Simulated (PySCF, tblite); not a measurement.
# C4H5F3O2: changes of charge, electronic excitations, part 4 of 4

tblite 0.8.0 and PySCF 2.14.0. Atoms count from 0.

### Step 29. Single point (C4H5F3O2+ (doublet), CC(=[O+])OCC(F)(F)F): wB97X-D3(BJ)/cc-pVDZ

Geometry: PBE0-D3(BJ)/def2-SVP.

The job: settings as JSON, then the geometry in Å.

```
{"job": {"kind": "sp", "xc": "wB97X", "basis": "cc-pVDZ", "d3": "d3bj", "grid": 1, "scf": {"guess": "huckel"}}, "charge": 1, "multiplicity": 2}
C     -2.391707     0.119689    -0.399555
C     -0.999665    -0.380431    -0.258019
O     -0.639791    -1.216222    -1.117967
O     -0.257803     0.025414     0.692047
C      1.124627    -0.405392     0.819424
C      1.998299     0.505547    -0.038211
F      1.963662     1.747254     0.400650
F      3.230544     0.051506    -0.021919
F      1.531233     0.488987    -1.293068
H     -2.953213    -0.425778    -1.170970
H     -2.875532     0.009763     0.585725
H     -2.311501     1.185176    -0.679505
H      1.364496    -0.291729     1.882632
H      1.229508    -1.452843     0.500275
```

The log of the run:

```text
final grid: 59344 points
cycle   1  E = -597.6306617034  dE =  2.821e+00  |g| = 4.186e+00  |ddm| = 9.563e+00
cycle   2  E = -592.7420080903  dE =  4.889e+00  |g| = 4.608e+00  |ddm| = 1.449e+01
cycle   3  E = -604.8901246605  dE = -1.215e+01  |g| = 7.918e-01  |ddm| = 1.140e+01
cycle   4  E = -605.0290917118  dE = -1.390e-01  |g| = 6.852e-01  |ddm| = 1.841e+00
cycle   5  E = -605.1978621932  dE = -1.688e-01  |g| = 1.332e-01  |ddm| = 8.571e-01
cycle   6  E = -605.2056144323  dE = -7.752e-03  |g| = 4.115e-02  |ddm| = 2.163e-01
cycle   7  E = -605.2071337032  dE = -1.519e-03  |g| = 1.528e-02  |ddm| = 8.608e-02
cycle   8  E = -605.2075824015  dE = -4.487e-04  |g| = 8.914e-03  |ddm| = 4.912e-02
cycle   9  E = -605.2077434682  dE = -1.611e-04  |g| = 4.484e-03  |ddm| = 2.962e-02
cycle  10  E = -605.2078104261  dE = -6.696e-05  |g| = 2.220e-03  |ddm| = 2.354e-02
cycle  11  E = -605.2078273699  dE = -1.694e-05  |g| = 1.072e-03  |ddm| = 1.241e-02
cycle  12  E = -605.2078318938  dE = -4.524e-06  |g| = 6.924e-04  |ddm| = 5.496e-03
cycle  13  E = -605.2078340197  dE = -2.126e-06  |g| = 4.766e-04  |ddm| = 4.088e-03
cycle  14  E = -605.2078350023  dE = -9.825e-07  |g| = 2.846e-04  |ddm| = 2.919e-03
cycle  15  E = -605.2078354678  dE = -4.655e-07  |g| = 2.102e-04  |ddm| = 1.756e-03
cycle  16  E = -605.2078357594  dE = -2.916e-07  |g| = 1.693e-04  |ddm| = 1.388e-03
cycle  17  E = -605.2078360393  dE = -2.799e-07  |g| = 1.137e-04  |ddm| = 1.764e-03
cycle  18  E = -605.2078362109  dE = -1.715e-07  |g| = 6.078e-05  |ddm| = 2.037e-03
cycle  19  E = -605.2078362358  dE = -2.494e-08  |g| = 2.709e-05  |ddm| = 8.245e-04
cycle  20  E = -605.2078362378  dE = -2.031e-09  |g| = 1.457e-05  |ddm| = 1.907e-04
converged SCF energy = -605.2078362378
```

Run time: 17 s. Hardware: 1 thread of Intel Xeon Platinum 8559C, shared host; peak memory 0.69 GiB.

### Step 30. Changes of charge: wB97X-D3(BJ)/cc-pVDZ

This step combines the energies above: geometries from PBE0-D3(BJ)/def2-SVP, zero-point and thermal terms from PBE0-D3(BJ)/def2-SVP.

The job: settings as JSON, then the geometry in Å.

```
{"job": {"kind": "rx", "dirs": [1], "geom": {"xc": "PBE0", "basis": "def2-SVP", "d3": "d3bj", "grid": 1}, "hess": 1, "level": {"xc": "wB97X", "basis": "cc-pVDZ", "d3": "d3bj", "grid": 1, "scf": {"guess": "huckel"}}}, "charge": 0, "multiplicity": 1}
C     -2.407776     0.103075    -0.165019
C     -1.072727    -0.570926    -0.169212
O     -0.786012    -1.574844    -0.756667
O     -0.196466     0.115654     0.607001
C      1.131529    -0.342211     0.635652
C      1.998433     0.563728    -0.210987
F      2.019287     1.810238     0.259645
F      3.251476     0.106931    -0.220194
F      1.561244     0.614042    -1.468246
H     -3.119289    -0.487527    -0.751663
H     -2.765619     0.222377     0.867478
H     -2.308415     1.111041    -0.593779
H      1.493447    -0.304161     1.672071
H      1.202965    -1.365999     0.241599
```

Output (the driver's rows laid out field by field):

```text
ionisation and electron attachment, wB97X-D3(BJ)/cc-pVDZ // PBE0-D3(BJ)/def2-SVP

row 1
  change                  oxidation
  charge                  1
  multiplicity            2
  vertical_ev             10.8121
  vertical_s2             0.756
  formula                 C4H5F3O2
  smiles                  CC(=[O+])OCC(F)(F)F
  kept                    yes
  pieces                  1
  point_group             C1
  adiabatic_electronic_ev 10.3411
  adiabatic_ev            10.2832
  free_energy_ev          10.2641
  s2                      0.754
  bonds_moved             1 3 1.357 1.272; 1 2 1.198 1.252; 3 4 1.405 1.454; 5 7 1.334 1.313
  spin_on                 2 O 0.91; 0 C 0.087
  charge_moved            2 O 0.435; 3 O 0.145
  vertical_back_ev        9.7897
  relaxation_parent_ev    0.5514
  relaxation_ion_ev       0.4709
  reorganisation_ev       1.0223
```

Wall time 49 s (1 thread of Intel Xeon Platinum 8559C, shared host); peak memory 0.69 GiB.

Energy taken up on oxidation, or given off on reduction (eV; adiabatic with zero-point energy):

```
                    change              product  vertical  adiabatic  free energy  reorganisation  ⟨S²⟩
oxidation (multiplicity 2)  CC(=[O+])OCC(F)(F)F     10.81      10.28        10.26            1.02  0.75
```

On oxidation to multiplicity 2 charge changes most on O2 (+0.43 e), O3 (+0.14 e); the spin sits on O2 (0.91), C0 (0.09); the bond C1–O3 goes from 1.357 to 1.272 Å.

### Step 31. Single point (C₄H₅F₃O₂): TPSSh-D3(BJ)/def2-SVP

Geometry: PBE0-D3(BJ)/def2-SVP.

Settings changed since step 30:

```diff
@@ -1,2 +1,2 @@
-{"job": {"kind": "rx", "dirs": [1], "geom": {"xc": "PBE0", "basis": "def2-SVP", "d3": "d3bj", "grid": 1}, "hess": 1, "level": {"xc": "wB97X", "basis": "cc-pVDZ", "d3": "d3bj", "grid": 1, "scf": {"guess": "huckel"}}}, "charge": 0, "multiplicity": 1}
+{"job": {"kind": "sp", "xc": "TPSSh", "basis": "def2-SVP", "d3": "d3bj", "grid": 1}, "charge": 0, "multiplicity": 1}
 C     -2.407776     0.103075    -0.165019
```

The log of the run:

```text
final grid: 59344 points
cycle   1  E = -604.7056540140  dE =  1.463e+00  |g| = 1.262e+00  |ddm| = 3.975e+00
cycle   2  E = -603.9390280874  dE =  7.666e-01  |g| = 2.365e+00  |ddm| = 2.977e+00
cycle   3  E = -604.9479195946  dE = -1.009e+00  |g| = 4.594e-01  |ddm| = 2.328e+00
cycle   4  E = -604.9886153259  dE = -4.070e-02  |g| = 1.204e-01  |ddm| = 4.525e-01
cycle   5  E = -604.9909698352  dE = -2.355e-03  |g| = 3.671e-02  |ddm| = 9.787e-02
cycle   6  E = -604.9912661068  dE = -2.963e-04  |g| = 9.078e-03  |ddm| = 3.403e-02
cycle   7  E = -604.9912802661  dE = -1.416e-05  |g| = 3.185e-03  |ddm| = 8.612e-03
cycle   8  E = -604.9912821553  dE = -1.889e-06  |g| = 5.189e-04  |ddm| = 2.770e-03
cycle   9  E = -604.9912822092  dE = -5.385e-08  |g| = 1.402e-04  |ddm| = 6.143e-04
cycle  10  E = -604.9912822132  dE = -4.011e-09  |g| = 3.132e-05  |ddm| = 1.565e-04
converged SCF energy = -604.9912822132
```

Run time: 5.9 s. Hardware: 1 thread of Intel Xeon Platinum 8559C, shared host; peak memory 0.6 GiB.

### Step 32. Single point (C4H5F3O2+ (doublet)): TPSSh-D3(BJ)/def2-SVP

Geometry: PBE0-D3(BJ)/def2-SVP, that of another charge or spin state.

Settings changed since step 31:

```diff
@@ -1,2 +1,2 @@
-{"job": {"kind": "sp", "xc": "TPSSh", "basis": "def2-SVP", "d3": "d3bj", "grid": 1}, "charge": 0, "multiplicity": 1}
+{"job": {"kind": "sp", "xc": "TPSSh", "basis": "def2-SVP", "d3": "d3bj", "grid": 1}, "charge": 1, "multiplicity": 2}
 C     -2.407776     0.103075    -0.165019
```

The log of the run:

```text
final grid: 59344 points
cycle   1  E = -603.8049628839  dE =  6.969e-01  |g| = 1.216e+00  |ddm| = 1.458e+00
cycle   2  E = -587.8860184941  dE =  1.592e+01  |g| = 3.771e+00  |ddm| = 5.539e+00
cycle   3  E = -604.2935915051  dE = -1.641e+01  |g| = 7.836e-01  |ddm| = 5.445e+00
cycle   4  E = -604.4961909217  dE = -2.026e-01  |g| = 4.805e-01  |ddm| = 1.313e+00
cycle   5  E = -604.5907520475  dE = -9.456e-02  |g| = 1.585e-01  |ddm| = 4.680e-01
cycle   6  E = -604.5905966053  dE =  1.554e-04  |g| = 1.523e-01  |ddm| = 1.840e-01
cycle   7  E = -604.5973194853  dE = -6.723e-03  |g| = 9.621e-02  |ddm| = 6.893e-02
cycle   8  E = -604.6008567959  dE = -3.537e-03  |g| = 5.544e-02  |ddm| = 7.901e-02
cycle   9  E = -604.6023703466  dE = -1.514e-03  |g| = 2.255e-02  |ddm| = 9.838e-02
cycle  10  E = -604.6025524476  dE = -1.821e-04  |g| = 1.401e-02  |ddm| = 2.930e-02
cycle  11  E = -604.6026116279  dE = -5.918e-05  |g| = 1.295e-02  |ddm| = 2.647e-02
cycle  12  E = -604.6026852990  dE = -7.367e-05  |g| = 7.390e-03  |ddm| = 1.124e-02
cycle  13  E = -604.6027388881  dE = -5.359e-05  |g| = 2.622e-03  |ddm| = 2.390e-02
cycle  14  E = -604.6027493238  dE = -1.044e-05  |g| = 1.442e-03  |ddm| = 1.231e-02
cycle  15  E = -604.6027523328  dE = -3.009e-06  |g| = 5.614e-04  |ddm| = 6.735e-03
cycle  16  E = -604.6027527759  dE = -4.431e-07  |g| = 4.248e-04  |ddm| = 2.947e-03
cycle  17  E = -604.6027528812  dE = -1.054e-07  |g| = 1.273e-04  |ddm| = 8.344e-04
cycle  18  E = -604.6027528930  dE = -1.173e-08  |g| = 7.355e-05  |ddm| = 6.124e-04
cycle  19  E = -604.6027528963  dE = -3.378e-09  |g| = 2.963e-05  |ddm| = 1.330e-04
converged SCF energy = -604.6027528963
```

Wall time 18 s (1 thread of Intel Xeon Platinum 8559C, shared host); peak memory 0.6 GiB.

### Step 33. Single point (C₄H₅F₃O₂): TPSSh-D3(BJ)/def2-SVP

Geometry: PBE0-D3(BJ)/def2-SVP, that of another charge or spin state.

The job: settings as JSON, then the geometry in Å.

```
{"job": {"kind": "sp", "xc": "TPSSh", "basis": "def2-SVP", "d3": "d3bj", "grid": 1}, "charge": 0, "multiplicity": 1}
C     -2.391707     0.119689    -0.399555
C     -0.999665    -0.380431    -0.258019
O     -0.639791    -1.216222    -1.117967
O     -0.257803     0.025414     0.692047
C      1.124627    -0.405392     0.819424
C      1.998299     0.505547    -0.038211
F      1.963662     1.747254     0.400650
F      3.230544     0.051506    -0.021919
F      1.531233     0.488987    -1.293068
H     -2.953213    -0.425778    -1.170970
H     -2.875532     0.009763     0.585725
H     -2.311501     1.185176    -0.679505
H      1.364496    -0.291729     1.882632
H      1.229508    -1.452843     0.500275
```

The log of the run:

```text
final grid: 59344 points
cycle   1  E = -604.6638513731  dE =  1.514e+00  |g| = 1.291e+00  |ddm| = 3.975e+00
cycle   2  E = -603.5332731357  dE =  1.131e+00  |g| = 2.655e+00  |ddm| = 3.827e+00
cycle   3  E = -604.8967212741  dE = -1.363e+00  |g| = 6.037e-01  |ddm| = 3.255e+00
cycle   4  E = -604.9678204795  dE = -7.110e-02  |g| = 1.379e-01  |ddm| = 5.833e-01
cycle   5  E = -604.9707873170  dE = -2.967e-03  |g| = 4.638e-02  |ddm| = 1.108e-01
cycle   6  E = -604.9712466829  dE = -4.594e-04  |g| = 1.200e-02  |ddm| = 4.253e-02
cycle   7  E = -604.9712711488  dE = -2.447e-05  |g| = 4.019e-03  |ddm| = 1.077e-02
cycle   8  E = -604.9712741953  dE = -3.046e-06  |g| = 8.573e-04  |ddm| = 3.695e-03
cycle   9  E = -604.9712743432  dE = -1.479e-07  |g| = 1.966e-04  |ddm| = 9.778e-04
cycle  10  E = -604.9712743508  dE = -7.646e-09  |g| = 5.144e-05  |ddm| = 2.245e-04
converged SCF energy = -604.9712743508
```

Run time: 6.3 s. Hardware: 1 thread of Intel Xeon Platinum 8559C, shared host; peak memory 0.6 GiB.

### Step 34. Single point (C4H5F3O2+ (doublet), CC(=[O+])OCC(F)(F)F): TPSSh-D3(BJ)/def2-SVP

Geometry: PBE0-D3(BJ)/def2-SVP.

Settings changed since step 33:

```diff
@@ -1,2 +1,2 @@
-{"job": {"kind": "sp", "xc": "TPSSh", "basis": "def2-SVP", "d3": "d3bj", "grid": 1}, "charge": 0, "multiplicity": 1}
+{"job": {"kind": "sp", "xc": "TPSSh", "basis": "def2-SVP", "d3": "d3bj", "grid": 1}, "charge": 1, "multiplicity": 2}
 C     -2.391707     0.119689    -0.399555
```

The log of the run:

```text
final grid: 59344 points
cycle   1  E = -603.7815601080  dE =  7.223e-01  |g| = 1.268e+00  |ddm| = 1.531e+00
cycle   2  E = -592.1163349281  dE =  1.167e+01  |g| = 3.283e+00  |ddm| = 5.320e+00
cycle   3  E = -604.3385833835  dE = -1.222e+01  |g| = 5.831e-01  |ddm| = 5.232e+00
cycle   4  E = -604.4603434919  dE = -1.218e-01  |g| = 5.510e-01  |ddm| = 1.240e+00
cycle   5  E = -604.5600400559  dE = -9.970e-02  |g| = 3.470e-01  |ddm| = 5.736e-01
cycle   6  E = -604.6010070926  dE = -4.097e-02  |g| = 1.791e-01  |ddm| = 1.953e-01
cycle   7  E = -604.6068621782  dE = -5.855e-03  |g| = 1.467e-01  |ddm| = 8.658e-02
cycle   8  E = -604.6160895661  dE = -9.227e-03  |g| = 5.057e-02  |ddm| = 1.100e-01
cycle   9  E = -604.6172392958  dE = -1.150e-03  |g| = 1.154e-02  |ddm| = 5.347e-02
cycle  10  E = -604.6172973406  dE = -5.804e-05  |g| = 5.458e-03  |ddm| = 1.385e-02
cycle  11  E = -604.6173106654  dE = -1.332e-05  |g| = 1.654e-03  |ddm| = 6.126e-03
cycle  12  E = -604.6173127608  dE = -2.095e-06  |g| = 1.039e-03  |ddm| = 3.053e-03
cycle  13  E = -604.6173140852  dE = -1.324e-06  |g| = 4.405e-04  |ddm| = 2.445e-03
cycle  14  E = -604.6173147710  dE = -6.857e-07  |g| = 2.756e-04  |ddm| = 2.242e-03
cycle  15  E = -604.6173150629  dE = -2.919e-07  |g| = 2.059e-04  |ddm| = 1.591e-03
cycle  16  E = -604.6173151723  dE = -1.094e-07  |g| = 1.139e-04  |ddm| = 1.142e-03
cycle  17  E = -604.6173151949  dE = -2.260e-08  |g| = 7.007e-05  |ddm| = 5.393e-04
cycle  18  E = -604.6173151979  dE = -2.997e-09  |g| = 1.569e-05  |ddm| = 1.929e-04
converged SCF energy = -604.6173151979
```

It took 18 s on 1 thread of Intel Xeon Platinum 8559C, shared host; peak memory 0.6 GiB.

### Step 35. Changes of charge: TPSSh-D3(BJ)/def2-SVP

This step combines the energies above: geometries from PBE0-D3(BJ)/def2-SVP, zero-point and thermal terms from PBE0-D3(BJ)/def2-SVP.

The job: settings as JSON, then the geometry in Å.

```
{"job": {"kind": "rx", "dirs": [1], "geom": {"xc": "PBE0", "basis": "def2-SVP", "d3": "d3bj", "grid": 1}, "hess": 1, "level": {"xc": "TPSSh", "basis": "def2-SVP", "d3": "d3bj", "grid": 1}}, "charge": 0, "multiplicity": 1}
C     -2.407776     0.103075    -0.165019
C     -1.072727    -0.570926    -0.169212
O     -0.786012    -1.574844    -0.756667
O     -0.196466     0.115654     0.607001
C      1.131529    -0.342211     0.635652
C      1.998433     0.563728    -0.210987
F      2.019287     1.810238     0.259645
F      3.251476     0.106931    -0.220194
F      1.561244     0.614042    -1.468246
H     -3.119289    -0.487527    -0.751663
H     -2.765619     0.222377     0.867478
H     -2.308415     1.111041    -0.593779
H      1.493447    -0.304161     1.672071
H      1.202965    -1.365999     0.241599
```

Output (the driver's rows laid out field by field):

```text
ionisation and electron attachment, TPSSh-D3(BJ)/def2-SVP // PBE0-D3(BJ)/def2-SVP

row 1
  change                  oxidation
  charge                  1
  multiplicity            2
  vertical_ev             10.5724
  vertical_s2             0.756
  formula                 C4H5F3O2
  smiles                  CC(=[O+])OCC(F)(F)F
  kept                    yes
  pieces                  1
  point_group             C1
  adiabatic_electronic_ev 10.1762
  adiabatic_ev            10.1182
  free_energy_ev          10.0991
  s2                      0.754
  bonds_moved             1 3 1.357 1.272; 1 2 1.198 1.252; 3 4 1.405 1.454; 5 7 1.334 1.313
  spin_on                 2 O 0.86; 0 C 0.1
  charge_moved            2 O 0.407; 3 O 0.145
  vertical_back_ev        9.6317
  relaxation_parent_ev    0.5444
  relaxation_ion_ev       0.3963
  reorganisation_ev       0.9407
```

It took 49 s on 1 thread of Intel Xeon Platinum 8559C, shared host; peak memory 0.6 GiB.

Energy taken up on oxidation, or given off on reduction (eV; adiabatic with zero-point energy):

```
                    change              product  vertical  adiabatic  free energy  reorganisation  ⟨S²⟩
oxidation (multiplicity 2)  CC(=[O+])OCC(F)(F)F     10.57      10.12        10.10            0.94  0.75
```

On oxidation to multiplicity 2 charge changes most on O2 (+0.41 e), O3 (+0.14 e); the spin sits on O2 (0.86), C0 (0.10); the bond C1–O3 goes from 1.357 to 1.272 Å.

### Step 36. What came out

This closing draws on all 4 parts.

| quantity | value |
| --- | --- |
| strongest single infrared mode (GFN2-xTB) | 1809 cm⁻¹, 433 km/mol |
| zero-point energy (GFN2-xTB) | 56.9 kcal/mol |
| point group | C1 |
| rotational constants (main isotopes) | 3.38, 0.97, 0.91 GHz |
| surface potential, least and greatest | -1.39 V and 1.39 V |
| ionisation energy (wB97X-D3(BJ)/ma-def2-TZVP) | vertical 11.00 eV, adiabatic 10.51 eV |
| lowest singlet (CAM-B3LYP/def2-SVPD) | 6.02 eV (206 nm), f = 0.001 |
| brightest single state of those computed | state 3, 8.37 eV, f = 0.149 |
| ionisation energy (OPBE/pcseg-1) | vertical 10.51 eV, adiabatic 10.24 eV |
| ionisation energy (wB97X-D3(BJ)/cc-pVDZ) | vertical 10.81 eV, adiabatic 10.28 eV |
| ionisation energy (TPSSh-D3(BJ)/def2-SVP) | vertical 10.57 eV, adiabatic 10.12 eV |

In words: The lowest mode is imaginary (23i cm⁻¹), so the xTB geometry is not a minimum. The strongest single mode, at 1809 cm⁻¹, moves mainly C1 and O2. Unscaled tight-binding wavenumbers are off by several per cent, some by more. Its intensities can rank the bands wrongly. Relaxing lowered the energy by 0.032 eV in 16 steps; the close pair that moved most is C4–C5, from 1.529 to 1.513 Å (PBE0/def2-SVP). At wB97X-D3(BJ)/ma-def2-TZVP, relaxation with the zero-point term after oxidation moves the energy taken up from 11.00 eV (vertical) to 10.51 eV (adiabatic, with zero-point energy). The first singlet state (HOMO→LUMO 0.93) lies at 6.02 eV and is dark; of the 6 states computed, the strongest absorption comes from state 3 at 8.37 eV.
